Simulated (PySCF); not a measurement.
# C5H10OS: magnetic properties

Wanted: magnetic properties for C5H10OS (`CS[C@H]1CCCO1`).

Programs: PySCF 2.14.0, with routines of our own; each step states its level. All values are computed. Atoms count from 0.

### Step 1. The starting structure

17 atoms, charge 0, multiplicity 1; geometry from: GFN2-xTB.

### Step 2. Magnetic properties: GIAO PBE/pcSseg-1

The job: settings as JSON, then the geometry in Å.

```
{"job": {"kind": "mag", "xc": "PBE", "basis": "pcSseg-1", "isotopologues": 2}, "charge": 0, "multiplicity": 1}
C      2.769667    -0.081283     0.405818
S      1.370201    -1.107291    -0.110874
C      0.197221     0.279845    -0.496025
C     -1.144432    -0.294465    -0.927716
C     -1.802961    -0.540615     0.428840
C     -1.210530     0.577943     1.296070
O     -0.043815     1.053409     0.629577
H      3.506110    -0.740443     0.852289
H      3.189878     0.421091    -0.462046
H      2.410777     0.641560     1.133096
H      0.698433     0.898461    -1.244042
H     -1.692138     0.456065    -1.500329
H     -1.033973    -1.198066    -1.521065
H     -1.502703    -1.515735     0.811404
H     -2.888276    -0.493003     0.388889
H     -0.936113     0.227098     2.295436
H     -1.894345     1.427458     1.397326
```

Method: GIAO PBE/pcSseg-1 magnetisability, rotational g tensor and spin-rotation constants, non-relativistic, gas phase.

Launch:

```bash
$ OMP_NUM_THREADS=1 python excited_run.py task.json out
```

One launch serves the whole session: the jobs run in the order shown.

Log:

```text
coarse grid: 14344 points
cycle   1  E = -669.2049797004  dE =  6.554e-01  |g| = 6.983e-01  |ddm| = 3.687e+00
cycle   2  E = -668.9610427480  dE =  2.439e-01  |g| = 1.302e+00  |ddm| = 1.985e+00
cycle   3  E = -669.3002377375  dE = -3.392e-01  |g| = 2.338e-01  |ddm| = 1.557e+00
cycle   4  E = -669.3118513761  dE = -1.161e-02  |g| = 6.351e-02  |ddm| = 3.063e-01
cycle   5  E = -669.3126661222  dE = -8.147e-04  |g| = 1.956e-02  |ddm| = 6.680e-02
cycle   6  E = -669.3127433404  dE = -7.722e-05  |g| = 8.578e-03  |ddm| = 2.966e-02
cycle   7  E = -669.3127606878  dE = -1.735e-05  |g| = 2.097e-03  |ddm| = 1.069e-02
cycle   8  E = -669.3127615893  dE = -9.015e-07  |g| = 6.152e-04  |ddm| = 2.660e-03
final grid: 132720 points
cycle   9  E = -669.3882959596  dE = -1.290e-05  |g| = 2.125e-02  |ddm| = 4.123e-02
cycle  10  E = -669.3880639858  dE =  2.320e-04  |g| = 4.039e-02  |ddm| = 4.215e-02
cycle  11  E = -669.3883859785  dE = -3.220e-04  |g| = 3.572e-03  |ddm| = 2.946e-02
cycle  12  E = -669.3883885435  dE = -2.565e-06  |g| = 5.867e-04  |ddm| = 3.637e-03
cycle  13  E = -669.3883886239  dE = -8.038e-08  |g| = 2.193e-04  |ddm| = 1.051e-03
cycle  14  E = -669.3883886357  dE = -1.185e-08  |g| = 5.843e-05  |ddm| = 3.098e-04
cycle  15  E = -669.3883886365  dE = -7.365e-10  |g| = 1.795e-05  |ddm| = 6.499e-05
converged SCF energy = -669.3883886365

Magnetisability tensor (1e-30 J/T^2)
    -1353.19       18.73        0.98
       18.73    -1340.64       10.71
        0.98       10.71    -1305.29
isotropic -1333.04   principal values   -1367.16  -1330.46  -1301.50
isotropic susceptibility -80.278 1e-6 cm^3/mol

Inertial axes            a          b          c
rot. const./GHz      4.1453     1.6210     1.4095
chi total           -81.854    -78.930    -80.049
chi diamagnetic    -407.316   -869.735   -977.386
chi paramagnetic    325.462    790.805    897.337
quadrupole/D A        5.883     -5.292     -0.591
g nuclear            0.6133     0.5970     0.5886
g electronic        -0.6338    -0.6022    -0.5942
g total             -0.0205    -0.0052    -0.0056

Spin-rotation constants (kHz, H = +C I.J)
atom  isotope        aa         bb         cc
  7     1H       -0.112     -0.177     -0.075
  8     1H       -0.340     -0.185      0.022
  9     1H       -0.278     -0.004     -0.148
 10     1H       -0.255     -0.170      0.064
 11     1H       -0.256     -0.166     -0.026
 12     1H       -0.412      0.046     -0.162
 13     1H       -0.340     -0.136     -0.011
 14     1H        0.125     -0.169     -0.162
 15     1H       -0.390     -0.110      0.035
 16     1H       -0.064     -0.083     -0.107
  0    13C*       0.631      0.234      0.209
  1    33S*       0.942      0.492      0.425
  2    13C*       1.152      0.383      0.414
  3    13C*       0.686      0.273      0.278
  4    13C*       0.736      0.244      0.232
  5    13C*       0.847      0.402      0.341
  6    17O*      -0.657     -0.134     -0.175
* in the singly substituted isotopologue

Isotopologues: g along a, b, c
2H    at 7,8,9,10,11,12    -0.0172    -0.0045    -0.0046
13C   at 0                 -0.0205    -0.0051    -0.0055
```

It took 31 s on 1 thread of Intel Xeon 6975P-C, shared host; peak memory 0.61 GiB.

Key values:

```csv
quantity,value
magnetisability,-1333·10⁻³⁰ J/T²
molar susceptibility,-80.3·10⁻⁶ cm³/mol
"rotational g (a, b, c)","-0.0205, -0.0052, -0.0056"
```

### Step 3. Magnetic properties: GIAO OPBE/6-31++G** in methanol, grid 1

Settings changed since step 2:

```diff
@@ -1,2 +1,2 @@
-{"job": {"kind": "mag", "xc": "PBE", "basis": "pcSseg-1", "isotopologues": 2}, "charge": 0, "multiplicity": 1}
+{"job": {"kind": "mag", "xc": "OPBE", "basis": "6-31++G**", "grid": 1, "solvent": "methanol"}, "charge": 0, "multiplicity": 1}
 C      2.769667    -0.081283     0.405818
```

With the program's defaults for keys left out, this is: GIAO OPBE/6-31++G** magnetisability, non-relativistic, IEF-PCM methanol.

Log:

```text
final grid: 62120 points
cycle   1  E = -669.7316566666  dE =  6.167e-01  |g| = 6.069e-01  |ddm| = 4.682e+00
cycle   2  E = -669.5595099476  dE =  1.721e-01  |g| = 1.093e+00  |ddm| = 6.084e+00
cycle   3  E = -669.8140287860  dE = -2.545e-01  |g| = 1.754e-01  |ddm| = 4.882e+00
cycle   4  E = -669.8209365791  dE = -6.908e-03  |g| = 4.737e-02  |ddm| = 3.694e-01
cycle   5  E = -669.8214420782  dE = -5.055e-04  |g| = 1.219e-02  |ddm| = 1.218e-01
cycle   6  E = -669.8214753830  dE = -3.330e-05  |g| = 4.863e-03  |ddm| = 4.434e-02
cycle   7  E = -669.8214818404  dE = -6.457e-06  |g| = 8.349e-04  |ddm| = 1.554e-02
cycle   8  E = -669.8214819802  dE = -1.399e-07  |g| = 3.640e-04  |ddm| = 2.994e-03
cycle   9  E = -669.8214820188  dE = -3.851e-08  |g| = 5.273e-05  |ddm| = 1.070e-03
cycle  10  E = -669.8214820195  dE = -7.303e-10  |g| = 1.899e-05  |ddm| = 3.048e-04
converged SCF energy = -669.8214820195

Magnetisability tensor (1e-30 J/T^2)
    -1367.39       13.49        0.10
       13.49    -1352.35        7.62
        0.10        7.62    -1308.96
isotropic -1342.90   principal values   -1375.53  -1345.61  -1307.56
isotropic susceptibility -80.871 1e-6 cm^3/mol

Inertial axes            a          b          c
rot. const./GHz      4.1453     1.6210     1.4095
chi total           -82.581    -79.721    -80.312
chi diamagnetic    -405.934   -866.892   -975.034
chi paramagnetic    323.353    787.171    894.722
quadrupole/D A        7.260     -6.398     -0.862
```

Wall time 17 s (1 thread of Intel Xeon 6975P-C, shared host); peak memory 0.77 GiB.

From this job:

```csv
quantity,value
magnetisability,-1343·10⁻³⁰ J/T²
molar susceptibility,-80.9·10⁻⁶ cm³/mol
```

### Step 4. Magnetic properties: r2SCAN/STO-3G

Settings changed since step 3:

```diff
@@ -1,2 +1,2 @@
-{"job": {"kind": "mag", "xc": "OPBE", "basis": "6-31++G**", "grid": 1, "solvent": "methanol"}, "charge": 0, "multiplicity": 1}
+{"job": {"kind": "mag", "xc": "r2SCAN", "basis": "STO-3G", "scf": {"max_cycle": 78}}, "charge": 0, "multiplicity": 1}
 C      2.769667    -0.081283     0.405818
```

Level: r2SCAN/STO-3G.

Log:

```text
NotImplementedError: meta-GGA with London orbitals
```

It took 4.7 s on 1 thread of Intel Xeon 6975P-C, shared host; peak memory 0.38 GiB.

**What went wrong.** This response code has no terms for the kinetic-energy density, so it refuses meta-GGA functionals here. The remedy is to take a GGA or a hybrid, or another code.

### Step 5. Outcome

| quantity | value |
| --- | --- |
| magnetisability (step 2, GIAO PBE/pcSseg-1) | -1333·10⁻³⁰ J/T² |
| molar susceptibility (step 2, GIAO PBE/pcSseg-1) | -80.3·10⁻⁶ cm³/mol |
| rotational g (a, b, c) (step 2, GIAO PBE/pcSseg-1) | -0.0205, -0.0052, -0.0056 |
| runs | 1 failed, 0 ended on unsound input |

**Reading.** The values above hold for this geometry and these levels alone. Vibrational averaging and real surroundings are missing from these values.
